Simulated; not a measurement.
# BaAlHS: a short molecular-dynamics run

What does BaAlHS do over 60 steps of 0.5 fs under a Langevin thermostat at 2000 K? The cell is a partly substituted structure of 4 atoms, taken as it stands, without a relaxation.

Method: DFT PBE, plane waves, PAW, scalar-relativistic, no spin polarisation.

**1. The system as given**

The cell holds 4 atoms (AlBaHS): a = 4.456 Å, b = 4.584 Å, c = 5.367 Å, α = 90.34°, β = 92.06°, γ = 58.27°.

Coordinates:

```cif
data_structure
_symmetry_space_group_name_H-M 'P 1'
_symmetry_Int_Tables_number 1
_cell_length_a 4.4562
_cell_length_b 4.5840
_cell_length_c 5.3673
_cell_angle_alpha 90.341
_cell_angle_beta 92.062
_cell_angle_gamma 58.274
_cell_volume 93.18
loop_
_atom_site_label
_atom_site_type_symbol
_atom_site_fract_x
_atom_site_fract_y
_atom_site_fract_z
_atom_site_occupancy
Ba1 Ba 0.00377 0.00574 0.01004 1
Al1 Al 0.66326 0.68381 0.53217 1
S1 S 0.32589 0.33970 0.46135 1
H1 H 0.67252 0.68429 0.87801 1
```

**2. Dynamics**

input.yaml reads:

```yaml
crystal:
  lattice:
    - [2.136116, 3.909972, -0.080698]
    - [-2.265796, 3.984843, -0.013183]
    - [-0.081054, -0.065071, 5.366333]
  atoms:
    - { symbol: Ba, position: [0.003768, 0.005739, 0.010043] }
    - { symbol: Al, position: [0.663261, 0.683807, 0.532175] }
    - { symbol: S, position: [0.325892, 0.339698, 0.46135] }
    - { symbol: H, position: [0.672524, 0.684295, 0.878007] }
kpoints:
  mp_grid: { grid: [4, 4, 3] }
magnetization:
  spin_polarized: false
scf:
  occupations: { method: gaussian, width: 0.1 }
hamiltonian:
  pseudopotentials: { kind: paw }
  xc: pbe
basis:
  ecutwfc: 420
md:
  timestep: 0.5
  n_steps: 60
  ensemble: nvt_langevin
  temperature: 2000.0
  initial_velocities: maxwell_boltzmann
  seed: 516425
```

On the command line:

```
> dft run input.yaml --threads 2 --pin off --max-ram 2560MiB --backend cpu --events-out ev --progress --plain --runs-dir out
```

The log of the run:

```text
Warning: md: disabling space-group detection — thermal motion breaks the input geometry's symmetry, so no spatial operation reduces the k-mesh or symmetrises the density; time reversal is kept, so that k and −k are solved as one point where they differ and the mesh holds both, and exact exchange and, on two spinor components, a DFT+U term hold to it where the run has them: on two components no moment then forms, and a state that bears one, which a typed moment (crystal.atoms[].spin; refused beside efield: under a hybrid functional) reaches, can lie lower, under hf by electronvolts; crystal.symmetry.detect: false (a key that needs symmetry detection or time reversal refuses this as the deck is read) with time_reversal: false beside it drops time reversal too
Warning: RAYON_NUM_THREADS=2 ignored (pool sized by the plan → 2); use --threads N
Engine: dft, aarch64-unknown-linux-gnu
Pseudopotentials: kind: paw
Pseudopotential: Ba, paw, valence charge 10, recommended cutoff 420 eV (normal), Ba.paw
Pseudopotential: Al, paw, valence charge 3, recommended cutoff 420 eV (normal), Al.paw
Pseudopotential: S, paw, valence charge 6, recommended cutoff 420 eV (normal), S.paw
Pseudopotential: H, paw, valence charge 1, recommended cutoff 420 eV (normal), H.paw
Functional definition: PBE
  parameter kappa = 0.804
  parameter beta = 0.06672455060314922
  exchange = pbe_x(kappa = kappa, mu = beta*pi^2/3)
  correlation = pbe_c(beta = beta)
Crystal: 4 atoms, lattice volume = 93.184 Å³
Basis set: ecut = 420 eV, 1823 PW (Γ), exchange–correlation on 60×64×72 points (8 copies of the dense FFT grid, shifted against one another)
Bands: 14, of which v1, the nominal top of the filled ones, is band 10 counted from 1 (9 counted from 0)
Symmetry: 1 space group operations
k-points: 26 of 48 (time reversal used)
Non-local potential: Ba, projectors of the file, l = 0: 3, l = 1: 2, l = 2: 2, l = 3: 2
Non-local potential: Al, projectors of the file, l = 0: 2, l = 1: 2, l = 2: 1
Non-local potential: S, projectors of the file, l = 0: 2, l = 1: 2, l = 2: 2
Non-local potential: H, projectors of the file, l = 0: 2, l = 1: 1
PAW form: soft (Blöchl's): semilocal exchange-correlation on the pseudo side does not see the compensation charge
PAW one-centre angular grid: Ba, 194 points (default); XC on 64 Gauss nodes
PAW one-centre angular grid: Al, 110 points (default); XC on 64 Gauss nodes
PAW one-centre angular grid: S, 110 points (default); XC on 64 Gauss nodes
PAW one-centre angular grid: H, 110 points (default); XC on 64 Gauss nodes
Initial density: superposition of atomic densities (neutral atoms: chi_scale 0, normalization atom), corrected by the library's trained network
Initial wavefunctions: pseudopotential atomic-orbital guess
Functional: x = pbe(κ = 0.804, μ = 0.2195149727645171), c = pbe(β = 0.06672455060314922)
SCF iter   1: F=—  HF=-7407.359680 eV  |F-HF|=—  |Δ(HF+E_count)|=         —  Δρ=3.31e-3  dr2=1.40e-2  ethr=1.77e-3  ⟨swp⟩=6.9  Hψ=2532  notcnv=0
preconditioner: auto → Kerker (q_TF=auto, 2.111 Å⁻¹)  [metal: Δε(μ)=0.020 eV  Ē_g=10.144 eV  σ=0.100 eV  W_gap=0.11  n_scr=20 (ndim 8)  ℏωp=16.3 eV  f_vac=0.000  D(μ)=1.81/eV (n_scr^D=8)]
SCF iter   2: F=—  HF=-7407.358843 eV  |F-HF|=—  |Δ(HF+E_count)|=   8.37e-4  Δρ=2.19e-3  dr2=6.83e-3  ethr=6.98e-5  ⟨swp⟩=1.0  Hψ=572  notcnv=0
SCF iter   3: F=—  HF=-7407.359068 eV  |F-HF|=—  |Δ(HF+E_count)|=   2.26e-4  Δρ=7.89e-4  dr2=1.12e-3  ethr=3.42e-5  ⟨swp⟩=2.5  Hψ=534  notcnv=0
SCF iter   4: F=—  HF=-7407.358896 eV  |F-HF|=—  |Δ(HF+E_count)|=   1.73e-4  Δρ=3.30e-4  dr2=2.23e-4  ethr=5.62e-6  ⟨swp⟩=2.2  Hψ=428  notcnv=0
SCF iter   5: F=—  HF=-7407.358913 eV  |F-HF|=—  |Δ(HF+E_count)|=   1.75e-5  Δρ=8.23e-5  dr2=1.42e-5  ethr=1.11e-6  ⟨swp⟩=3.0  Hψ=599  notcnv=0
SCF iter   6: F=—  HF=-7407.358870 eV  |F-HF|=—  |Δ(HF+E_count)|=   4.32e-5  Δρ=2.89e-5  dr2=1.55e-6  ethr=7.09e-8  ⟨swp⟩=2.4  Hψ=533  notcnv=0
SCF iter   7: F=—  HF=-7407.358872 eV  |F-HF|=—  |Δ(HF+E_count)|=   2.05e-6  Δρ=8.09e-6  dr2=2.00e-7  ethr=7.75e-9  ⟨swp⟩=2.1  Hψ=585  notcnv=0
SCF iter   8: F=—  HF=-7407.358872 eV  |F-HF|=—  |Δ(HF+E_count)|=   4.72e-8  Δρ=3.12e-6  dr2=2.55e-8  ethr=9.98e-10  ⟨swp⟩=2.7  Hψ=574  notcnv=0
SCF iter   9: F=-7407.358872 eV  HF=-7407.358872 eV  |F-HF|=3.64e-12  |Δ(HF+E_count)|=  2.82e-10  Δρ=6.75e-7  dr2=9.87e-10  ethr=2.00e-11  ⟨swp⟩=4.8  Hψ=1299  notcnv=0
SCF 1 converged in 9 iterations: F = -7407.358872 eV  dr2 = 9.87e-10
md step     0: t =     0.00 fs  T =  1500.0 K  F+E_penalty+E_count = -7407.35887222 eV  E_kin = 0.775560 eV  (9 SCF iters)
[... 12 lines left out ...]
md step     1: t =     0.50 fs  T =  1674.0 K  F+E_penalty+E_count = -7407.36357156 eV  E_kin = 0.865526 eV  (7 SCF iters)
[... 10 lines left out ...]
md step     2: t =     1.00 fs  T =  1863.2 K  F+E_penalty+E_count = -7407.36802957 eV  E_kin = 0.963335 eV  (7 SCF iters)
[... 1 line left out ...]
md step     3: t =     1.50 fs  T =  1815.7 K  F+E_penalty+E_count = -7407.37219994 eV  E_kin = 0.938803 eV  (6 SCF iters)
md step     4: t =     2.00 fs  T =  1935.8 K  F+E_penalty+E_count = -7407.37667268 eV  E_kin = 1.000868 eV  (7 SCF iters)
md step     5: t =     2.50 fs  T =  1993.5 K  F+E_penalty+E_count = -7407.38109026 eV  E_kin = 1.030713 eV  (5 SCF iters)
md step     6: t =     3.00 fs  T =  1888.0 K  F+E_penalty+E_count = -7407.38487482 eV  E_kin = 0.976149 eV  (4 SCF iters)
md step     7: t =     3.50 fs  T =  2165.0 K  F+E_penalty+E_count = -7407.38829183 eV  E_kin = 1.119392 eV  (5 SCF iters)
md step     8: t =     4.00 fs  T =  2385.1 K  F+E_penalty+E_count = -7407.39158556 eV  E_kin = 1.233180 eV  (4 SCF iters)
md step     9: t =     4.50 fs  T =  2365.1 K  F+E_penalty+E_count = -7407.39438096 eV  E_kin = 1.222829 eV  (4 SCF iters)
md step    10: t =     5.00 fs  T =  2237.0 K  F+E_penalty+E_count = -7407.39726813 eV  E_kin = 1.156600 eV  (6 SCF iters)
md step    11: t =     5.50 fs  T =  2231.0 K  F+E_penalty+E_count = -7407.40162335 eV  E_kin = 1.153516 eV  (5 SCF iters)
md step    12: t =     6.00 fs  T =  2229.2 K  F+E_penalty+E_count = -7407.40767237 eV  E_kin = 1.152576 eV  (4 SCF iters)
md step    13: t =     6.50 fs  T =  2237.4 K  F+E_penalty+E_count = -7407.41482666 eV  E_kin = 1.156800 eV  (5 SCF iters)
md step    14: t =     7.00 fs  T =  2214.8 K  F+E_penalty+E_count = -7407.42183883 eV  E_kin = 1.145154 eV  (4 SCF iters)
md step    15: t =     7.50 fs  T =  2203.1 K  F+E_penalty+E_count = -7407.42931146 eV  E_kin = 1.139097 eV  (4 SCF iters)
md step    16: t =     8.00 fs  T =  2316.3 K  F+E_penalty+E_count = -7407.43673383 eV  E_kin = 1.197613 eV  (3 SCF iters)
md step    17: t =     8.50 fs  T =  2433.6 K  F+E_penalty+E_count = -7407.44301886 eV  E_kin = 1.258271 eV  (4 SCF iters)
md step    18: t =     9.00 fs  T =  2625.1 K  F+E_penalty+E_count = -7407.44883555 eV  E_kin = 1.357269 eV  (4 SCF iters)
md step    19: t =     9.50 fs  T =  2641.2 K  F+E_penalty+E_count = -7407.45425127 eV  E_kin = 1.365607 eV  (3 SCF iters)
md step    20: t =    10.00 fs  T =  2687.2 K  F+E_penalty+E_count = -7407.45975411 eV  E_kin = 1.389414 eV  (6 SCF iters)
md step    21: t =    10.50 fs  T =  2787.3 K  F+E_penalty+E_count = -7407.46572252 eV  E_kin = 1.441164 eV  (4 SCF iters)
md step    22: t =    11.00 fs  T =  2916.1 K  F+E_penalty+E_count = -7407.47250655 eV  E_kin = 1.507759 eV  (4 SCF iters)
md step    23: t =    11.50 fs  T =  2779.3 K  F+E_penalty+E_count = -7407.48026815 eV  E_kin = 1.436989 eV  (3 SCF iters)
md step    24: t =    12.00 fs  T =  2591.3 K  F+E_penalty+E_count = -7407.48747619 eV  E_kin = 1.339827 eV  (4 SCF iters)
md step    25: t =    12.50 fs  T =  2553.3 K  F+E_penalty+E_count = -7407.49374613 eV  E_kin = 1.320177 eV  (3 SCF iters)
md step    26: t =    13.00 fs  T =  2624.0 K  F+E_penalty+E_count = -7407.50043522 eV  E_kin = 1.356720 eV  (4 SCF iters)
md step    27: t =    13.50 fs  T =  2395.1 K  F+E_penalty+E_count = -7407.50728266 eV  E_kin = 1.238367 eV  (4 SCF iters)
md step    28: t =    14.00 fs  T =  2298.9 K  F+E_penalty+E_count = -7407.51190901 eV  E_kin = 1.188638 eV  (4 SCF iters)
md step    29: t =    14.50 fs  T =  2218.6 K  F+E_penalty+E_count = -7407.51472839 eV  E_kin = 1.147125 eV  (4 SCF iters)
md step    30: t =    15.00 fs  T =  2284.0 K  F+E_penalty+E_count = -7407.51687693 eV  E_kin = 1.180921 eV  (6 SCF iters)
md step    31: t =    15.50 fs  T =  2367.8 K  F+E_penalty+E_count = -7407.51806149 eV  E_kin = 1.224254 eV  (4 SCF iters)
md step    32: t =    16.00 fs  T =  2327.6 K  F+E_penalty+E_count = -7407.51862951 eV  E_kin = 1.203474 eV  (4 SCF iters)
md step    33: t =    16.50 fs  T =  2374.3 K  F+E_penalty+E_count = -7407.51843159 eV  E_kin = 1.227622 eV  (4 SCF iters)
md step    34: t =    17.00 fs  T =  2424.3 K  F+E_penalty+E_count = -7407.51790581 eV  E_kin = 1.253434 eV  (4 SCF iters)
md step    35: t =    17.50 fs  T =  2376.2 K  F+E_penalty+E_count = -7407.51744488 eV  E_kin = 1.228597 eV  (4 SCF iters)
md step    36: t =    18.00 fs  T =  2458.3 K  F+E_penalty+E_count = -7407.51658164 eV  E_kin = 1.271042 eV  (3 SCF iters)
md step    37: t =    18.50 fs  T =  2513.3 K  F+E_penalty+E_count = -7407.51503296 eV  E_kin = 1.299491 eV  (4 SCF iters)
md step    38: t =    19.00 fs  T =  2475.4 K  F+E_penalty+E_count = -7407.51291053 eV  E_kin = 1.279898 eV  (4 SCF iters)
md step    39: t =    19.50 fs  T =  2433.4 K  F+E_penalty+E_count = -7407.51057371 eV  E_kin = 1.258183 eV  (4 SCF iters)
md step    40: t =    20.00 fs  T =  2485.8 K  F+E_penalty+E_count = -7407.50817847 eV  E_kin = 1.285259 eV  (6 SCF iters)
md step    41: t =    20.50 fs  T =  2493.8 K  F+E_penalty+E_count = -7407.50542263 eV  E_kin = 1.289386 eV  (4 SCF iters)
md step    42: t =    21.00 fs  T =  2426.5 K  F+E_penalty+E_count = -7407.50280605 eV  E_kin = 1.254599 eV  (4 SCF iters)
md step    43: t =    21.50 fs  T =  2636.0 K  F+E_penalty+E_count = -7407.50027387 eV  E_kin = 1.362909 eV  (3 SCF iters)
md step    44: t =    22.00 fs  T =  2557.3 K  F+E_penalty+E_count = -7407.49722566 eV  E_kin = 1.322238 eV  (4 SCF iters)
md step    45: t =    22.50 fs  T =  2338.8 K  F+E_penalty+E_count = -7407.49380686 eV  E_kin = 1.209236 eV  (4 SCF iters)
md step    46: t =    23.00 fs  T =  2374.3 K  F+E_penalty+E_count = -7407.48971978 eV  E_kin = 1.227593 eV  (4 SCF iters)
md step    47: t =    23.50 fs  T =  2214.2 K  F+E_penalty+E_count = -7407.48511133 eV  E_kin = 1.144828 eV  (4 SCF iters)
md step    48: t =    24.00 fs  T =  2169.3 K  F+E_penalty+E_count = -7407.47960346 eV  E_kin = 1.121614 eV  (3 SCF iters)
md step    49: t =    24.50 fs  T =  1959.2 K  F+E_penalty+E_count = -7407.47296738 eV  E_kin = 1.013007 eV  (4 SCF iters)
md step    50: t =    25.00 fs  T =  2046.1 K  F+E_penalty+E_count = -7407.46558579 eV  E_kin = 1.057940 eV  (5 SCF iters)
md step    51: t =    25.50 fs  T =  1882.8 K  F+E_penalty+E_count = -7407.45788049 eV  E_kin = 0.973485 eV  (4 SCF iters)
md step    52: t =    26.00 fs  T =  1898.7 K  F+E_penalty+E_count = -7407.45071045 eV  E_kin = 0.981729 eV  (4 SCF iters)
md step    53: t =    26.50 fs  T =  1976.5 K  F+E_penalty+E_count = -7407.44300781 eV  E_kin = 1.021951 eV  (4 SCF iters)
md step    54: t =    27.00 fs  T =  2034.2 K  F+E_penalty+E_count = -7407.43480394 eV  E_kin = 1.051768 eV  (4 SCF iters)
md step    55: t =    27.50 fs  T =  1846.3 K  F+E_penalty+E_count = -7407.42730530 eV  E_kin = 0.954626 eV  (4 SCF iters)
md step    56: t =    28.00 fs  T =  1726.3 K  F+E_penalty+E_count = -7407.42053574 eV  E_kin = 0.892551 eV  (3 SCF iters)
md step    57: t =    28.50 fs  T =  1722.3 K  F+E_penalty+E_count = -7407.41305776 eV  E_kin = 0.890509 eV  (4 SCF iters)
md step    58: t =    29.00 fs  T =  1789.1 K  F+E_penalty+E_count = -7407.40437559 eV  E_kin = 0.925017 eV  (4 SCF iters)
md step    59: t =    29.50 fs  T =  1757.4 K  F+E_penalty+E_count = -7407.39556824 eV  E_kin = 0.908625 eV  (4 SCF iters)
[... 10 lines left out ...]
md step    60: t =    30.00 fs  T =  1606.0 K  F+E_penalty+E_count = -7407.38727714 eV  E_kin = 0.830374 eV  (7 SCF iters)
SCF converged after 7 iterations
Free energy (F): -7407.387277 eV
Harris-Foulkes:  -7407.387277 eV  (|F-HF|=9.91e-11)
Internal energy: -7407.382911 eV  (E = F + TS)
E sigma→0 (E₀):  -7407.385094 eV
Entropy (-TS):   -0.004366 eV (-1.091 meV/atom)
Fermi energy:    6.948343 eV
--- Per-component energies (eV) ---
  E_band       = -62.523976
  E_kinetic    = 309.153482
  E_local      = -444.959501  (includes V_loc(G=0)·N_el)
  E_nonlocal   = 97.738387
  E_hartree    = 141.613025
  E_xc         = -313.344807
  E_vxc        = -262.838858  (∫ρ·V_xc dr)
  E_paw        = -6293.773155  (= ΣΔE_a)
  E_vpaw       = -44.842305  (= ΣTr[D̂ρ^β])
  E_aug_tail   = -0.001160  (compensation charges beyond the density's cutoff)
  E_ewald      = -903.809182
  E_smearing   = -0.004366  (= −TS)
  E_closure    = 0.000000  (closes the sum)
  Σ components = -7407.387277   (vs F -7407.387277, Δ=0.00e0)
--- Forces (eV/Å), atoms counted from 1 ---
  atom   1  Ba    -0.12376836     0.35994468    -0.31907935
  atom   2  Al     0.85738967    -0.97099832     0.56941843
  atom   3  S     -0.76367846     0.32898032    -0.06264549
  atom   4  H      0.03005341     0.28207587    -0.18768996
  max |Σ_I F_I| component: 3.75e-6 eV/Å
--- MD trajectory: 60 steps, t = 0.0 → 30.0 fs ---
  final state: T = 1606.0 K   F+E_penalty+E_count = -7407.38727714 eV   E_kin = 0.830374 eV
```

Wall time 73 s (2 threads of Arm Neoverse V1, shared host); peak memory 0.4 GiB.

**3. The trajectory**

One step in 5; energies are changes from step 0; msd is the mean square displacement from the start, the centre of mass held:

```csv
time (fs),T (K),potential energy change (meV/atom),msd Al (Å²),msd H (Å²),msd S (Å²),msd Ba (Å²)
0.0,1500,0.0,0.000,0.000,0.000,0.000
2.5,1993,-5.6,0.001,0.006,0.002,0.000
5.0,2237,-9.6,0.005,0.025,0.007,0.001
7.5,2203,-17.6,0.013,0.046,0.016,0.001
10.0,2687,-25.2,0.027,0.067,0.029,0.002
12.5,2553,-33.7,0.046,0.090,0.046,0.004
15.0,2284,-39.5,0.071,0.102,0.062,0.005
17.5,2376,-39.6,0.100,0.110,0.083,0.007
20.0,2486,-37.3,0.134,0.125,0.106,0.008
22.5,2339,-33.7,0.173,0.152,0.132,0.010
25.0,2046,-26.7,0.213,0.147,0.156,0.012
27.5,1846,-17.1,0.253,0.156,0.177,0.013
30.0,1606,-7.1,0.290,0.197,0.199,0.015
```

time (fs), T (K) and a bar:
```
      0.0       1500 
      1.5       1816 #######
      2.5       1993 ############
      4.0       2385 #####################
      5.0       2237 #################
      6.5       2237 #################
      8.0       2316 ###################
      9.0       2625 ##########################
     10.5       2787 ##############################
     11.5       2779 ##############################
     13.0       2624 ##########################
     14.5       2219 #################
     15.5       2368 ####################
     17.0       2424 ######################
     18.5       2513 ########################
     19.5       2433 ######################
     21.0       2427 ######################
     22.0       2557 #########################
     23.5       2214 #################
     25.0       2046 #############
     26.0       1899 #########
     27.5       1846 ########
     28.5       1722 #####
     30.0       1606 ##
```

**4. Frames from the trajectory**

Extended XYZ, with forces in eV/Å:

```xyz
4
Lattice="2.136 3.910 -0.081 -2.266 3.985 -0.013 -0.081 -0.065 5.366" Properties=species:S:1:pos:R:3:forces:R:3 pbc="T T T" time_fs=4.0 T=2385 dE=-0.0327
Ba    0.000    0.022    0.047   -0.113    0.300    0.507
Al   -0.202    5.330    2.773    0.082   -0.065   -0.858
S    -0.091    2.638    2.498   -0.051    0.128    0.682
H    -0.203    5.418    4.615    0.082   -0.364   -0.331
4
Lattice="2.136 3.910 -0.081 -2.266 3.985 -0.013 -0.081 -0.065 5.366" Properties=species:S:1:pos:R:3:forces:R:3 pbc="T T T" time_fs=7.5 T=2203 dE=-0.0704
Ba    0.006    0.011    0.043   -0.135    0.431    0.502
Al   -0.220    5.376    2.738    0.142   -0.117   -0.766
S    -0.072    2.672    2.552   -0.147    0.216    0.582
H    -0.238    5.490    4.554    0.139   -0.530   -0.318
4
Lattice="2.136 3.910 -0.081 -2.266 3.985 -0.013 -0.081 -0.065 5.366" Properties=species:S:1:pos:R:3:forces:R:3 pbc="T T T" time_fs=11.0 T=2916 dE=-0.1136
Ba    0.011    0.001    0.043   -0.139    0.466    0.449
Al   -0.239    5.432    2.697    0.237   -0.238   -0.640
S    -0.051    2.709    2.605   -0.297    0.300    0.419
H    -0.266    5.512    4.487    0.199   -0.528   -0.228
4
Lattice="2.136 3.910 -0.081 -2.266 3.985 -0.013 -0.081 -0.065 5.366" Properties=species:S:1:pos:R:3:forces:R:3 pbc="T T T" time_fs=15.0 T=2284 dE=-0.1580
Ba    0.019   -0.010    0.047   -0.138    0.406    0.334
Al   -0.252    5.501    2.650    0.358   -0.416   -0.575
S    -0.027    2.752    2.657   -0.448    0.359    0.229
H    -0.266    5.481    4.398    0.228   -0.349    0.011
4
Lattice="2.136 3.910 -0.081 -2.266 3.985 -0.013 -0.081 -0.065 5.366" Properties=species:S:1:pos:R:3:forces:R:3 pbc="T T T" time_fs=19.0 T=2475 dE=-0.1540
Ba    0.027   -0.017    0.048   -0.138    0.397    0.196
Al   -0.261    5.568    2.596    0.513   -0.605   -0.281
S     0.007    2.785    2.711   -0.626    0.430    0.085
H    -0.249    5.453    4.353    0.251   -0.222   -0.001
4
Lattice="2.136 3.910 -0.081 -2.266 3.985 -0.013 -0.081 -0.065 5.366" Properties=species:S:1:pos:R:3:forces:R:3 pbc="T T T" time_fs=22.5 T=2339 dE=-0.1349
Ba    0.037   -0.021    0.050   -0.126    0.359    0.036
Al   -0.269    5.617    2.542    0.680   -0.747   -0.132
S     0.040    2.814    2.755   -0.738    0.455    0.004
H    -0.176    5.412    4.278    0.184   -0.067    0.092
4
Lattice="2.136 3.910 -0.081 -2.266 3.985 -0.013 -0.081 -0.065 5.366" Properties=species:S:1:pos:R:3:forces:R:3 pbc="T T T" time_fs=26.0 T=1899 dE=-0.0918
Ba    0.052   -0.022    0.055   -0.123    0.354   -0.143
Al   -0.271    5.657    2.490    0.780   -0.893    0.330
S     0.064    2.845    2.794   -0.756    0.391   -0.026
H    -0.125    5.350    4.279    0.099    0.148   -0.161
4
Lattice="2.136 3.910 -0.081 -2.266 3.985 -0.013 -0.081 -0.065 5.366" Properties=species:S:1:pos:R:3:forces:R:3 pbc="T T T" time_fs=30.0 T=1606 dE=-0.0284
Ba    0.071   -0.023    0.067   -0.124    0.360   -0.319
Al   -0.274    5.693    2.441    0.857   -0.971    0.569
S     0.090    2.884    2.830   -0.764    0.329   -0.063
H    -0.083    5.325    4.228    0.030    0.282   -0.188
```

**5. Outcome**

```
                             quantity                                    value
                               length                       60 steps of 0.5 fs
     temperature, first and last step                          1500 and 1606 K
             temperature, second half         mean 2193 K, from 1606 to 2636 K
        potential energy, second half              -30 meV/atom from the start
mean square displacement, second half  Al 0.175, H 0.140, S 0.131, Ba 0.010 Å²
```

Against a set 2000 K the second half averages 2193 K, going from 2284 to 1606 K over that half. The farthest move is 0.54 Å, against a mean nearest distance of 2.2 Å at the start: no atom has changed site so far. Averages from a run of 30 fs with 4 atoms are rough. The nuclei move classically, without zero-point motion, which matters most for hydrogen.
